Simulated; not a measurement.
**Rb5Mg: what a guessed cell relaxes into**

The task: take a trial cell of Rb5Mg to zero force and stress.

Program: an electronic-structure code. Level of theory: DFT PBE, scalar-relativistic, plane waves, PAW. These are calculated values, not measurements.

## Step 1: Starting point

Symmetry: P-43m, No. 215, cubic system. The conventional cell has a = 6.178 Å, b = 6.178 Å, c = 6.178 Å, α = 90.00°, β = 90.00°, γ = 90.00°. Rb (site symmetry 3m) is surrounded by 1 Mg at 2.45 Å. Around Rb (site symmetry -43m) lie 4 Rb at 2.90 Å. Around Mg (site symmetry -43m) lie 4 Rb at 2.45 Å.

As a file:

```
Rb Mg
1.0
     6.17778    0.00000    0.00000
     0.00000    6.17778    0.00000
     0.00000    0.00000    6.17778
Rb Mg
5 1
Direct
  0.77121 0.77121 0.77121
  0.22879 0.22879 0.77121
  0.22879 0.77121 0.22879
  0.77121 0.22879 0.22879
  0.50000 0.50000 0.50000
  0.00000 0.00000 0.00000
```

A structure generator made this guess: random cell by space group and Wyckoff sites (P-43m, No. 215). The dimensions are guesses.

## Step 2: Probe: one point on a coarse mesh

Contents of input.yaml:

```yaml
crystal:
  lattice:
    - [6.17777521, 0.0, 0.0]
    - [0.0, 6.17777521, 0.0]
    - [0.0, 0.0, 6.17777521]
  atoms:
    - { symbol: Rb, position: [0.77120899, 0.77120899, 0.77120899] }
    - { symbol: Rb, position: [0.22879101, 0.22879101, 0.77120899] }
    - { symbol: Rb, position: [0.22879101, 0.77120899, 0.22879101] }
    - { symbol: Rb, position: [0.77120899, 0.22879101, 0.22879101] }
    - { symbol: Rb, position: [0.5, 0.5, 0.5] }
    - { symbol: Mg, position: [0.0, 0.0, 0.0] }
basis:
  ecutwfc: 420
kpoints:
  mp_grid: { grid: [4, 4, 4] }
hamiltonian:
  xc: pbe
scf:
  occupations: { method: gaussian, width: 0.1 }
  lower_state_search: "off"
output:
  forces: true
  stress: true
  eigenvalues: true
```

Run with:

```console
$ dft run input.yaml --threads 1 --pin off --max-ram 2560MiB --backend cpu --events-out ev --progress --plain --runs-dir out
```

The log of the run, cut to the lines that bear on the results:

```text
[...]
SCF converged after 8 iterations
Free energy (F): -18249.359677 eV
[...]
E sigma→0 (E₀):  -18249.343725 eV
Entropy (-TS):   -0.031904 eV (-5.317 meV/atom)
Fermi energy:    6.235377 eV
[...]
--- Forces (eV/Å), atoms counted from 1 ---
  atom   1  Rb    -1.46695500    -1.46695500    -1.46695500
  atom   2  Rb     1.46695500     1.46695500    -1.46695500
  atom   3  Rb     1.46695500    -1.46695500     1.46695500
  atom   4  Rb    -1.46695500     1.46695500     1.46695500
  atom   5  Rb     0.00000000     0.00000000    -0.00000000
  atom   6  Mg     0.00000000     0.00000000    -0.00000000
[...]
--- Stress (GPa, compression-positive) ---
       14.208600      -0.000000       0.000000
        0.000000      14.208600      -0.000000
        0.000000      -0.000000      14.208600
  P = ⅓ Tr σ = 14.2086 GPa (142.086 kbar)
--- Band table (eV; the first three rows and the last of 10) ---
[...]
```

It took 5 s on 1 thread of Intel Xeon at 2.80GHz (Skylake/Cascade Lake), shared host; peak memory 0.45 GiB.

Read-out: pressure 14.2 GPa, largest force 2.54 eV/Å, gap on this mesh none (metal). A guess like this is first relaxed loosely on the coarse mesh.

## Step 3: Rough relaxation on the coarse mesh

Changes to input.yaml since step 2:

```diff
@@ -25 +25,6 @@
   eigenvalues: true
+relax:
+  adjacent_minimum: "off"
+  f_tol: 0.04
+  max_steps: 70
+  cell: { stress_tol: 0.4 }
```

Run with:

```console
$ dft run input.yaml --threads 1 --pin off --max-ram 2560MiB --backend cpu --events-out ev --progress --plain --runs-dir out
```

The log of the run:

```text
Warning: RAYON_NUM_THREADS=1 ignored (pool sized by the plan → 1); use --threads N
Engine: dft, x86_64-unknown-linux-gnu
Pseudopotentials: kind: paw
Pseudopotential: Rb, paw, valence charge 9, recommended cutoff 420 eV (normal), Rb.paw
Pseudopotential: Mg, paw, valence charge 10, recommended cutoff 420 eV (normal), Mg.paw
Functional definition: PBE
  parameter kappa = 0.804
  parameter beta = 0.06672455060314922
  exchange = pbe_x(kappa = kappa, mu = beta*pi^2/3)
  correlation = pbe_c(beta = beta)
Crystal: 6 atoms, lattice volume = 235.774 Å³
Basis set: ecut = 420 eV, 4625 PW (Γ), exchange–correlation on 90×90×90 points (8 copies of the dense FFT grid, shifted against one another)
Bands: 34, of which v1, the nominal top of the filled ones, is band 28 counted from 1 (27 counted from 0)
Symmetry: 24 space group operations
Space group: P-43m (ITA 215), of the structure as read, at distance tolerance 6.2e-5 Å
k-points: 10 of 64 (time reversal used)
Non-local potential: Rb, projectors of the file, l = 0: 3, l = 1: 2, l = 2: 2
Non-local potential: Mg, projectors of the file, l = 0: 3, l = 1: 2, l = 2: 1
PAW form: soft (Blöchl's): semilocal exchange-correlation on the pseudo side does not see the compensation charge
PAW one-centre angular grid: Rb, 110 points (default); XC on 64 Gauss nodes
PAW one-centre angular grid: Mg, 110 points (default); XC on 64 Gauss nodes
Initial density: superposition of atomic densities (neutral atoms: chi_scale 0, normalization atom), corrected by the library's trained network
Initial wavefunctions: pseudopotential atomic-orbital guess
Functional: x = pbe(κ = 0.804, μ = 0.2195149727645171), c = pbe(β = 0.06672455060314922)
SCF iter   1: F=—  HF=-18249.440058 eV  |F-HF|=—  |Δ(HF+E_count)|=         —  Δρ=7.13e-3  dr2=3.33e-1  ethr=1.77e-3  ⟨swp⟩=11.3  Hψ=1977  notcnv=0
preconditioner: auto → Kerker (q_TF=auto, 2.141 Å⁻¹)  [metal: Δε(μ)=0.101 eV  Ē_g=2.009 eV  σ=0.100 eV  W_gap=0.50  n_scr=32 (ndim 8)  ℏωp=6.4 eV  f_vac=0.000  D(μ)=7.28/eV (n_scr^D=56)]
SCF iter   2: F=—  HF=-18249.394069 eV  |F-HF|=—  |Δ(HF+E_count)|=   4.60e-2  Δρ=4.65e-3  dr2=1.59e-1  ethr=6.05e-4  ⟨swp⟩=1.1  Hψ=421  notcnv=0  defer=1
SCF iter   3: F=—  HF=-18249.359566 eV  |F-HF|=—  |Δ(HF+E_count)|=   3.45e-2  Δρ=1.32e-3  dr2=6.54e-3  ethr=2.90e-4  ⟨swp⟩=2.6  Hψ=612  notcnv=0  defer=1
SCF iter   4: F=—  HF=-18249.359776 eV  |F-HF|=—  |Δ(HF+E_count)|=   2.10e-4  Δρ=3.29e-4  dr2=4.96e-4  ethr=1.19e-5  ⟨swp⟩=2.1  Hψ=566  notcnv=0  defer=1
SCF iter   5: F=—  HF=-18249.359821 eV  |F-HF|=—  |Δ(HF+E_count)|=   4.48e-5  Δρ=1.19e-4  dr2=5.66e-5  ethr=9.02e-7  ⟨swp⟩=2.0  Hψ=606  notcnv=0  defer=1
SCF iter   6: F=—  HF=-18249.359675 eV  |F-HF|=—  |Δ(HF+E_count)|=   1.46e-4  Δρ=4.22e-5  dr2=7.92e-6  ethr=1.03e-7  ⟨swp⟩=2.0  Hψ=613  notcnv=0  defer=12
SCF iter   7: F=—  HF=-18249.359676 eV  |F-HF|=—  |Δ(HF+E_count)|=   8.76e-7  Δρ=1.36e-5  dr2=6.11e-7  ethr=1.44e-8  ⟨swp⟩=2.0  Hψ=607  notcnv=0  defer=12
SCF iter   8: F=-18249.359677 eV  HF=-18249.359677 eV  |F-HF|=1.72e-8  |Δ(HF+E_count)|=   5.30e-7  Δρ=3.47e-6  dr2=7.12e-8  ethr=1.82e-10  ⟨swp⟩=12.2  Hψ=1703  notcnv=0
SCF 1 converged in 8 iterations: F = -18249.359677 eV  dr2 = 7.12e-8
relax step   1: F+E_penalty+E_count = -18249.35967677 eV  Δ(F+E_penalty+E_count) = +0.000e0 eV  max|allowed force component| = 1.467e0 eV/Å  Δτ_max = 0.0000 Å  P = +14.209 GPa  Ω = 235.774 Å³  (8 SCF iters, dr2 threshold 1.00e-7 eV, accepted)
Crystal: 6 atoms, lattice volume = 272.702 Å³
Basis set: ecut = 420 eV, 5377 PW (Γ), exchange–correlation on 90×90×90 points (8 copies of the dense FFT grid, shifted against one another)
Initial density: handed on by an earlier stage of this run
Initial wavefunctions: those handed on with the density
iter 1 solved again at ethr=1.15e-4 eV; its pass at ethr=3.10e-3 eV (dr2=6.30e-2 eV) is discarded
SCF iter   1: F=—  HF=-18252.737673 eV  |F-HF|=—  |Δ(HF+E_count)|=         —  Δρ=3.41e-3  dr2=6.42e-2  ethr=1.15e-4  ⟨swp⟩=2.2  Hψ=2017  notcnv=0
preconditioner: auto → Resta (q_TF=auto, 2.089 Å⁻¹)  ε∞=9.0  [insulator: Δε(μ)=0.121 eV  Ē_g=2.099 eV  σ=0.100 eV  W_gap=0.57  n_scr=32 (ndim 8)  ℏωp=5.9 eV  f_vac=0.000  D(μ)=6.64/eV (n_scr^D=32)  ε∞_Penn≈9.0]
SCF iter   2: F=—  HF=-18252.728996 eV  |F-HF|=—  |Δ(HF+E_count)|=   8.68e-3  Δρ=2.17e-3  dr2=2.88e-2  ethr=1.15e-4  ⟨swp⟩=1.0  Hψ=340  notcnv=0
SCF iter   3: F=—  HF=-18252.723841 eV  |F-HF|=—  |Δ(HF+E_count)|=   5.15e-3  Δρ=4.61e-4  dr2=1.17e-3  ethr=5.23e-5  ⟨swp⟩=2.6  Hψ=577  notcnv=0
SCF iter   4: F=—  HF=-18252.723764 eV  |F-HF|=—  |Δ(HF+E_count)|=   7.73e-5  Δρ=1.03e-4  dr2=4.66e-5  ethr=2.13e-6  ⟨swp⟩=1.2  Hψ=342  notcnv=0
SCF iter   5: F=—  HF=-18252.723705 eV  |F-HF|=—  |Δ(HF+E_count)|=   5.91e-5  Δρ=3.79e-5  dr2=6.49e-6  ethr=8.48e-8  ⟨swp⟩=2.0  Hψ=622  notcnv=0
SCF iter   6: F=-18252.723707 eV  HF=-18252.723707 eV  |F-HF|=1.49e-7  |Δ(HF+E_count)|=   1.72e-6  Δρ=1.17e-5  dr2=3.19e-7  ethr=1.09e-9  ⟨swp⟩=6.2  Hψ=1882  notcnv=0
SCF 2 converged in 6 iterations: F = -18252.723707 eV  dr2 = 3.19e-7
relax step   2: F+E_penalty+E_count = -18252.72370660 eV  Δ(F+E_penalty+E_count) = -3.364e0 eV  max|allowed force component| = 4.188e-1 eV/Å  Δτ_max = 0.1171 Å  P = +8.936 GPa  Ω = 272.702 Å³  energy of the carried Pulay correction = -4.236e-4 eV  (6 SCF iters, dr2 threshold 6.00e-7 eV, accepted)
Crystal: 6 atoms, lattice volume = 312.481 Å³
Basis set: ecut = 420 eV, 6043 PW (Γ), exchange–correlation on 90×90×90 points (8 copies of the dense FFT grid, shifted against one another)
iter 1 solved again at ethr=4.71e-5 eV; its pass at ethr=3.10e-3 eV (dr2=2.59e-2 eV) is discarded
SCF iter   1: F=—  HF=-18254.558151 eV  |F-HF|=—  |Δ(HF+E_count)|=         —  Δρ=1.99e-3  dr2=2.79e-2  ethr=4.71e-5  ⟨swp⟩=2.0  Hψ=1953  notcnv=0
preconditioner: auto → Kerker (q_TF=auto, 2.042 Å⁻¹)  [metal: Δε(μ)=0.040 eV  Ē_g=2.094 eV  σ=0.100 eV  W_gap=0.22  n_scr=32 (ndim 8)  ℏωp=5.6 eV  f_vac=0.000  D(μ)=6.94/eV (n_scr^D=32)]
SCF iter   2: F=—  HF=-18254.554689 eV  |F-HF|=—  |Δ(HF+E_count)|=   3.46e-3  Δρ=1.36e-3  dr2=1.44e-2  ethr=4.71e-5  ⟨swp⟩=1.0  Hψ=340  notcnv=0
SCF iter   3: F=—  HF=-18254.552264 eV  |F-HF|=—  |Δ(HF+E_count)|=   2.42e-3  Δρ=4.03e-4  dr2=1.35e-3  ethr=2.61e-5  ⟨swp⟩=2.8  Hψ=529  notcnv=0
SCF iter   4: F=—  HF=-18254.552156 eV  |F-HF|=—  |Δ(HF+E_count)|=   1.08e-4  Δρ=1.32e-4  dr2=9.65e-5  ethr=2.45e-6  ⟨swp⟩=2.3  Hψ=571  notcnv=0
SCF iter   5: F=—  HF=-18254.552156 eV  |F-HF|=—  |Δ(HF+E_count)|=   3.20e-7  Δρ=5.35e-5  dr2=1.31e-5  ethr=1.76e-7  ⟨swp⟩=2.0  Hψ=617  notcnv=0
SCF iter   6: F=—  HF=-18254.552160 eV  |F-HF|=—  |Δ(HF+E_count)|=   4.54e-6  Δρ=1.50e-5  dr2=1.50e-6  ethr=2.38e-8  ⟨swp⟩=2.0  Hψ=382  notcnv=0
SCF iter   7: F=-18254.552161 eV  HF=-18254.552161 eV  |F-HF|=6.46e-8  |Δ(HF+E_count)|=   4.25e-7  Δρ=4.39e-6  dr2=2.29e-7  ethr=1.09e-9  ⟨swp⟩=7.7  Hψ=1667  notcnv=0
SCF 3 converged in 7 iterations: F = -18254.552161 eV  dr2 = 2.29e-7
relax step   3: F+E_penalty+E_count = -18254.55216065 eV  Δ(F+E_penalty+E_count) = -1.828e0 eV  max|allowed force component| = 2.376e-1 eV/Å  Δτ_max = 0.0126 Å  P = +5.810 GPa  Ω = 312.481 Å³  energy of the carried Pulay correction = -8.166e-4 eV  (7 SCF iters, dr2 threshold 6.00e-7 eV, accepted)
[... from here on, the SCF cycles and remarks between the steps are left out ...]
relax step   4: F+E_penalty+E_count = -18255.84675844 eV  Δ(F+E_penalty+E_count) = -1.295e0 eV  max|allowed force component| = 6.324e-2 eV/Å  Δτ_max = 0.0207 Å  P = +3.690 GPa  Ω = 356.148 Å³  energy of the carried Pulay correction = -1.189e-3 eV  (7 SCF iters, dr2 threshold 6.00e-7 eV, accepted)
relax step   5: F+E_penalty+E_count = -18256.72514679 eV  Δ(F+E_penalty+E_count) = -8.784e-1 eV  max|allowed force component| = 5.242e-2 eV/Å  Δτ_max = 0.0187 Å  P = +2.263 GPa  Ω = 404.766 Å³  energy of the carried Pulay correction = -1.545e-3 eV  (6 SCF iters, dr2 threshold 6.00e-7 eV, accepted)
relax step   6: F+E_penalty+E_count = -18257.28274998 eV  Δ(F+E_penalty+E_count) = -5.576e-1 eV  max|allowed force component| = 1.987e-2 eV/Å  Δτ_max = 0.0114 Å  P = +1.194 GPa  Ω = 457.619 Å³  energy of the carried Pulay correction = -1.878e-3 eV  (7 SCF iters, dr2 threshold 6.00e-7 eV, accepted)
relax step   7: F+E_penalty+E_count = -18257.53551078 eV  Δ(F+E_penalty+E_count) = -2.528e-1 eV  max|allowed force component| = 6.161e-5 eV/Å  Δτ_max = 0.0132 Å  P = +0.287 GPa  Ω = 513.394 Å³  energy of the carried Pulay correction = -2.182e-3 eV  (7 SCF iters, dr2 threshold 6.00e-7 eV, accepted)
relax step   8: F+E_penalty+E_count = -18257.55231213 eV  Δ(F+E_penalty+E_count) = -1.680e-2 eV  max|allowed force component| = 1.097e-3 eV/Å  Δτ_max = 0.0086 Å  P = -0.027 GPa  Ω = 534.300 Å³  energy of the carried Pulay correction = -2.285e-3 eV  (8 SCF iters, accepted)
relax step   9: F+E_penalty+E_count = -18257.88699489 eV  Δ(F+E_penalty+E_count) = -3.347e-1 eV  max|allowed force component| = 9.406e-4 eV/Å  Δτ_max = 0.0000 Å  P = +0.726 GPa  Ω = 534.300 Å³  stress off target by 7.26e-1 GPa  SCF on the basis re-selected at this cell (its energy is not comparable with the rows above)  (8 SCF iters)
relax step  10: F+E_penalty+E_count = -18258.06895625 eV  Δ(F+E_penalty+E_count) = -1.820e-1 eV  max|allowed force component| = 1.838e-3 eV/Å  Δτ_max = 0.0173 Å  P = +0.423 GPa  Ω = 585.903 Å³  energy of the carried Pulay correction = -1.725e-4 eV  (7 SCF iters, dr2 threshold 6.00e-7 eV, accepted)
relax step  11: F+E_penalty+E_count = -18258.18804584 eV  Δ(F+E_penalty+E_count) = -1.191e-1 eV  max|allowed force component| = 5.372e-3 eV/Å  Δτ_max = 0.0296 Å  P = +0.167 GPa  Ω = 653.212 Å³  energy of the carried Pulay correction = -4.511e-4 eV  (7 SCF iters, dr2 threshold 4.48e-7 eV, accepted)
relax step  12: F+E_penalty+E_count = -18258.21770771 eV  Δ(F+E_penalty+E_count) = -2.966e-2 eV  max|allowed force component| = 9.768e-3 eV/Å  Δτ_max = 0.0047 Å  P = +0.025 GPa  Ω = 704.805 Å³  energy of the carried Pulay correction = -6.342e-4 eV  (9 SCF iters, accepted)
iter 1 solved again at ethr=1.73e-6 eV; its pass at ethr=3.10e-3 eV (dr2=9.49e-4 eV) is discarded
SCF iter   1: F=—  HF=-18258.219005 eV  |F-HF|=—  |Δ(HF+E_count)|=         —  Δρ=5.98e-5  dr2=2.84e-6  ethr=1.73e-6  ⟨swp⟩=5.2  Hψ=2900  notcnv=0
eigensolver tolerance schedule: the retry pair's looser diagonalisation over-reported the residual by 332.90 of it (diagonalisation noise at 0.23 of the residual, at the tolerance the schedule requests for it); recorded, not acted on — ethr = c·dr2/N_el stays at c = 1.0e-1
preconditioner: auto → Kerker (q_TF=auto, 1.784 Å⁻¹)  [metal: Δε(μ)=0.045 eV  Ē_g=1.919 eV  σ=0.100 eV  W_gap=0.25  n_scr=80 (ndim 8)  ℏωp=3.7 eV  f_vac=0.000  D(μ)=8.32/eV (n_scr^D=32)]
SCF iter   2: F=—  HF=-18258.219317 eV  |F-HF|=—  |Δ(HF+E_count)|=   3.13e-4  Δρ=2.91e-5  dr2=6.30e-7  ethr=5.17e-9  ⟨swp⟩=2.2  Hψ=626  notcnv=0
SCF iter   3: F=—  HF=-18258.219442 eV  |F-HF|=—  |Δ(HF+E_count)|=   1.25e-4  Δρ=5.08e-6  dr2=3.18e-8  ethr=1.14e-9  ⟨swp⟩=2.0  Hψ=626  notcnv=0
SCF iter   4: F=-18258.219445 eV  HF=-18258.219445 eV  |F-HF|=6.98e-9  |Δ(HF+E_count)|=   2.95e-6  Δρ=2.95e-7  dr2=1.35e-9  ethr=6.98e-12  ⟨swp⟩=9.8  Hψ=1894  notcnv=0
SCF 13 converged in 4 iterations: F = -18258.219445 eV  dr2 = 1.35e-9
relax step  13: F+E_penalty+E_count = -18258.21944500 eV  Δ(F+E_penalty+E_count) = -1.737e-3 eV  max|allowed force component| = 9.734e-3 eV/Å  Δτ_max = 0.0000 Å  P = +0.029 GPa  Ω = 704.805 Å³  stress off target by 2.93e-2 GPa  SCF on the basis re-selected at this cell (its energy is not comparable with the rows above)  (4 SCF iters)
basis re-selected at this cell: Δ(F+E_penalty+E_count) = -1.737e-3 eV, ΔP = +0.004 GPa vs the last step (what re-selecting the basis moved, of the pressure what is left beyond the Pulay correction that the steps carried, after the strain that the cell walked since its last selection, with what the two solves' SCF thresholds leave and, on support functions, any second-order correction that the steps lacked; it is no measure of the basis error at this ecutwfc). This SCF's stress stands 2.93e-2 GPa from its target on what of the cell is left free (relax.cell.stress_tol is 4.00e-1 GPa) and its largest allowed force component is 9.73e-3 eV/Å (relax.f_tol is 4.00e-2 eV/Å): within both
SCF converged after 4 iterations
Free energy (F): -18258.219445 eV
Harris-Foulkes:  -18258.219445 eV  (|F-HF|=6.98e-9)
Internal energy: -18258.177861 eV  (E = F + TS)
E sigma→0 (E₀):  -18258.198653 eV
Entropy (-TS):   -0.041584 eV (-6.931 meV/atom)
Fermi energy:    0.718982 eV
--- Per-component energies (eV) ---
  E_band       = -1074.534520
  E_kinetic    = 1025.817294
  E_local      = -6386.905417  (includes V_loc(G=0)·N_el)
  E_nonlocal   = 964.854647
  E_hartree    = 2122.479887
  E_xc         = -671.697905
  E_vxc        = -708.514682  (∫ρ·V_xc dr)
  E_paw        = -13383.405435  (= ΣΔE_a)
  E_vpaw       = -214.746087  (= ΣTr[D̂ρ^β])
  E_aug_tail   = -0.000008  (compensation charges beyond the density's cutoff)
  E_ewald      = -1929.320925
  E_smearing   = -0.041584  (= −TS)
  E_closure    = -0.000000  (closes the sum)
  Σ components = -18258.219445   (vs F -18258.219445, Δ=0.00e0)
--- Forces (eV/Å), atoms counted from 1 ---
  atom   1  Rb     0.00973393     0.00973393     0.00973393
  atom   2  Rb    -0.00973393    -0.00973393     0.00973393
  atom   3  Rb    -0.00973393     0.00973393    -0.00973393
  atom   4  Rb     0.00973393    -0.00973393    -0.00973393
  atom   5  Rb    -0.00000000     0.00000000     0.00000000
  atom   6  Mg     0.00000000    -0.00000000    -0.00000000
  max |Σ_I F_I| component: 2.37e-17 eV/Å
--- Stress (GPa, compression-positive) ---
        0.029299       0.000000      -0.000000
        0.000000       0.029299       0.000000
       -0.000000       0.000000       0.029299
  P = ⅓ Tr σ = 0.0293 GPa (0.293 kbar)
--- Band table (eV; the first three rows and the last of 10) ---
  k-point 0: bands = ["-76.1880", "-42.9496", "-42.9496", "-42.9496", "-28.7251", "-28.4216", "-28.4216", "-28.4216", "-28.4215", "-12.8471", "-12.8471", "-12.8471", "-12.5417", "-12.5022", "-12.5022", "-12.5022", "-12.4976", "-12.4976", "-12.4926", "-12.4926", "-12.4926", "-12.4909", "-12.4909", "-12.4909", "-1.9573", "-0.1761", "0.7788", "0.7788", "0.7788", "1.4779", "1.4779", "1.8663", "2.3409", "2.3409"]
  k-point 1: bands = ["-76.1880", "-42.9496", "-42.9496", "-42.9496", "-28.7251", "-28.4217", "-28.4216", "-28.4216", "-28.4214", "-12.8475", "-12.8471", "-12.8471", "-12.5374", "-12.5067", "-12.5033", "-12.5033", "-12.4970", "-12.4963", "-12.4932", "-12.4927", "-12.4927", "-12.4917", "-12.4896", "-12.4896", "-1.9218", "-0.2676", "0.6768", "0.8642", "0.8642", "1.5098", "1.5397", "1.8318", "2.0081", "2.0081"]
  k-point 2: bands = ["-76.1880", "-42.9496", "-42.9496", "-42.9496", "-28.7251", "-28.4218", "-28.4216", "-28.4216", "-28.4213", "-12.8478", "-12.8470", "-12.8470", "-12.5314", "-12.5125", "-12.5043", "-12.5043", "-12.4962", "-12.4947", "-12.4940", "-12.4930", "-12.4928", "-12.4928", "-12.4886", "-12.4886", "-1.8829", "-0.3693", "0.6661", "0.9841", "0.9841", "1.2942", "1.6438", "1.7361", "1.7361", "1.9480"]
  k-point 9: bands = ["-76.1880", "-42.9496", "-42.9496", "-42.9496", "-28.7251", "-28.4216", "-28.4216", "-28.4216", "-28.4214", "-12.8472", "-12.8472", "-12.8472", "-12.5420", "-12.5022", "-12.5022", "-12.5022", "-12.4958", "-12.4958", "-12.4958", "-12.4922", "-12.4922", "-12.4911", "-12.4911", "-12.4911", "-1.8216", "0.4029", "0.4977", "0.4977", "0.4977", "0.9995", "0.9995", "0.9995", "2.4386", "2.4386"]
--- Relaxed structure (11 steps of the walk, 11 accepted, 2 SCFs on fresh bases) ---
  F+E_penalty+E_count = -18258.21944500 eV   max|allowed force component| = 9.734e-3 eV/Å   (the final SCF, on the basis selected at the relaxed cell)
  cell:  # Å, volume = 704.8047 Å³
    - [8.899308386671123, 1.8488927466117461e-32, 2.953092695312076e-33]
    - [1.5728427879162422e-32, 8.899308386671123, -4.429638758172328e-33]
    - [5.5209992878283914e-33, -6.965446518282187e-33, 8.899308386671123]
  atoms:
    - { symbol: Rb, position: [0.7668271029475241, 0.7668271029475242, 0.7668271029475242] }
    - { symbol: Rb, position: [0.23317289705247576, 0.23317289705247582, 0.7668271029475242] }
    - { symbol: Rb, position: [0.23317289705247576, 0.7668271029475242, 0.23317289705247582] }
    - { symbol: Rb, position: [0.7668271029475241, 0.23317289705247582, 0.23317289705247582] }
    - { symbol: Rb, position: [0.5, 0.5, 0.5] }
    - { symbol: Mg, position: [-2.691006510650367e-19, -4.2120101905831687e-19, -9.828023778027406e-19] }
```

Wall time 1.7 min (1 thread of Intel Xeon at 2.80GHz (Skylake/Cascade Lake), shared host); peak memory 0.72 GiB.

Step by step:

| step | energy from step 1 (eV/cell) | largest force component (eV/Å) | pressure (GPa) | volume (Å³) |
| --- | --- | --- | --- | --- |
| 1 | 0.0000 | 1.4670 | 14.21 | 235.77 |
| 2 | -3.3640 | 0.4188 | 8.94 | 272.70 |
| 3 | -5.1925 | 0.2376 | 5.81 | 312.48 |
| 4 | -6.4871 | 0.0632 | 3.69 | 356.15 |
| 5 | -7.3655 | 0.0524 | 2.26 | 404.77 |
| 6 | -7.9231 | 0.0199 | 1.19 | 457.62 |
| 7 | -8.1758 | 0.0001 | 0.29 | 513.39 |
| 8 | -8.1926 | 0.0011 | -0.03 | 534.30 |
| 9 | -8.5273 | 0.0009 | 0.73 | 534.30 |
| 10 | -8.7093 | 0.0018 | 0.42 | 585.90 |
| 11 | -8.8284 | 0.0054 | 0.17 | 653.21 |
| 12 | -8.8580 | 0.0098 | 0.03 | 704.80 |
| 13 | -8.8598 | 0.0097 | 0.03 | 704.80 |

Step 1 is the start. Steps 9, 13 each repeat the geometry before them on a plane-wave basis chosen anew, so the energy can jump there without any move.

|  | before | after | change |
| --- | --- | --- | --- |
| a (Å) | 6.178 | 8.899 | +44.1 % |
| b (Å) | 6.178 | 8.899 | +44.1 % |
| c (Å) | 6.178 | 8.899 | +44.1 % |
| volume (Å³/atom) | 39.30 | 117.47 | +198.9 % |
| shortest distance (Å) | 2.448 | 3.594 | +46.8 % |
| space group (0.01 Å) | P-43m | P-43m | same |

Forces and stress were held to the start's 24 operations: a distortion of lower symmetry was not tested.

(Continued in part 2 of 2.)
